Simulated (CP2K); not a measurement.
## YAgS2: one setting at a time in CP2K

Simulated with CP2K 2026.2. This is a test of settings. The cell was built from a prototype and was relaxed with r2SCAN in plane waves (unnamed code). It may be hypothetical. All runs are without spin polarisation.

Space group R-3m (No. 166), trigonal; conventional cell a = 4.006 Å, c = 18.517 Å, 21.44 Å³ an atom. Ag has 6 S at 2.81 Å; Y has 6 S at 2.75 Å; S has 3 Y at 2.75 Å and 3 Ag at 2.81 Å.

The base run uses PBE in the SZV-MOLOPT-SR basis.

```
&GLOBAL
 PROJECT run
 RUN_TYPE ENERGY_FORCE
 PRINT_LEVEL LOW
&END GLOBAL
&FORCE_EVAL
 METHOD QS
 STRESS_TENSOR ANALYTICAL
 &DFT
  BASIS_SET_FILE_NAME BASIS_MOLOPT
  POTENTIAL_FILE_NAME GTH_POTENTIALS
  &QS
   EXTRAPOLATION USE_GUESS
  &END QS
  &MGRID
   CUTOFF 350
   REL_CUTOFF 50
  &END MGRID
  &XC
   &XC_FUNCTIONAL PBE
   &END XC_FUNCTIONAL
  &END XC
  &KPOINTS
   SCHEME MONKHORST-PACK 5 5 5
   SYMMETRY F
   FULL_GRID F
  &END KPOINTS
  &SCF
   ADDED_MOS 10
   EPS_SCF 1e-6
   MAX_SCF 80
   &DIAGONALIZATION
   &END DIAGONALIZATION
   &MIXING
    METHOD BROYDEN_MIXING
    ALPHA 0.3
   &END MIXING
   &SMEAR
    METHOD FERMI_DIRAC
    ELECTRONIC_TEMPERATURE [K] 232
   &END SMEAR
   &PRINT
    &ITERATION_INFO
    &END ITERATION_INFO
   &END PRINT
  &END SCF
  &PRINT
   &BAND_STRUCTURE
    FILE_NAME bands.bs
    ADDED_MOS 6
    &KPOINT_SET
     UNITS B_VECTOR
     SPECIAL_POINT 0.00000000 0.00000000 0.00000000
     NPOINTS 0
    &END KPOINT_SET
    &KPOINT_SET
     UNITS B_VECTOR
     SPECIAL_POINT 0.50000000 0.50000000 0.50000000
     NPOINTS 0
    &END KPOINT_SET
    &KPOINT_SET
     UNITS B_VECTOR
     SPECIAL_POINT 0.80993426 0.19006574 0.50000000
     NPOINTS 0
    &END KPOINT_SET
    &KPOINT_SET
     UNITS B_VECTOR
     SPECIAL_POINT 0.50000000 -0.19006574 0.19006574
     NPOINTS 0
    &END KPOINT_SET
    &KPOINT_SET
     UNITS B_VECTOR
     SPECIAL_POINT 0.50000000 0.00000000 0.00000000
     NPOINTS 0
    &END KPOINT_SET
    &KPOINT_SET
     UNITS B_VECTOR
     SPECIAL_POINT 0.34503287 -0.34503287 0.00000000
     NPOINTS 0
    &END KPOINT_SET
    &KPOINT_SET
     UNITS B_VECTOR
     SPECIAL_POINT 0.65496713 0.00000000 0.34503287
     NPOINTS 0
    &END KPOINT_SET
    &KPOINT_SET
     UNITS B_VECTOR
     SPECIAL_POINT 0.50000000 0.00000000 0.50000000
     NPOINTS 0
    &END KPOINT_SET
    &KPOINT_SET
     UNITS B_VECTOR
     SPECIAL_POINT -0.03645800 0.19270800 0.19270800
     NPOINTS 0
    &END KPOINT_SET
    &KPOINT_SET
     UNITS B_VECTOR
     SPECIAL_POINT 0.00000000 0.50000000 0.50000000
     NPOINTS 0
    &END KPOINT_SET
    &KPOINT_SET
     UNITS B_VECTOR
     SPECIAL_POINT 0.30000000 0.00000000 0.30000000
     NPOINTS 0
    &END KPOINT_SET
   &END BAND_STRUCTURE
  &END PRINT
 &END DFT
 &SUBSYS
  &CELL
   A 6.59141021 0.00000000 0.00000000
   B 5.37420324 3.81636320 0.00000000
   C 5.37420324 1.71407104 3.40977837
  &END CELL
  &COORD
   SCALED
   Ag 1.00000000 0.00000000 0.00000000
   Y 0.50000000 0.50000000 0.50000000
   S 0.24686954 0.24686954 0.24686954
   S 0.75313046 0.75313046 0.75313046
  &END COORD
  &KIND Ag
   BASIS_SET SZV-MOLOPT-SR-GTH
   POTENTIAL GTH-PBE
  &END KIND
  &KIND Y
   BASIS_SET SZV-MOLOPT-SR-GTH
   POTENTIAL GTH-PBE
  &END KIND
  &KIND S
   BASIS_SET SZV-MOLOPT-SR-GTH
   POTENTIAL GTH-PBE
  &END KIND
 &END SUBSYS
 &PRINT
  &STRESS_TENSOR
  &END STRESS_TENSOR
  &FORCES
  &END FORCES
 &END PRINT
&END FORCE_EVAL
```

Command: `cp2k.psmp -i run.inp`. It took 14 s on 2 threads of Arm Neoverse V2, with other jobs on the host, peak memory 0.38 GiB.

It converged with a gap of 1.31 eV and a pressure of -5.41 GPa (positive in compression). Pressures on CP2K's grid carry noise of some tenths of a GPa.

Each further run moved one setting: ELECTRONIC_TEMPERATURE (smearing temperature in K); XC_FUNCTIONAL (functional, with the PBE potentials kept); REL_CUTOFF (grid cutoff relative to the Gaussians, in Ry); ALPHA (mixing weight). Changes are from the base run, which isn't itself converged in every setting; energies of another Hamiltonian, functional, basis or charge aren't compared, and those at a high electronic temperature are mostly its entropy term. CP2K's gap is over the listed points.

```csv
setting,how it ended,gap change (eV),energy change (meV/atom),pressure change (GPa),time (s)
ELECTRONIC_TEMPERATURE = 3000,converged,0.04,-5.2,0.04,16
XC_FUNCTIONAL = BLYP,converged,0.05,–,3.89,14
ELECTRONIC_TEMPERATURE = 1000,converged,0.00,0.0,0.00,14
REL_CUTOFF = 80,converged,0.00,0.0,0.00,19
XC_FUNCTIONAL = BP,converged,0.00,–,0.29,14
ALPHA = 1.5 (poor on purpose),converged,0.00,0.0,0.00,16
```

ELECTRONIC_TEMPERATURE = 1000 changes nothing that matters here. REL_CUTOFF = 80 changes nothing that matters here. ALPHA = 1.5 changes nothing that matters here.

Spin-orbit coupling is left out.
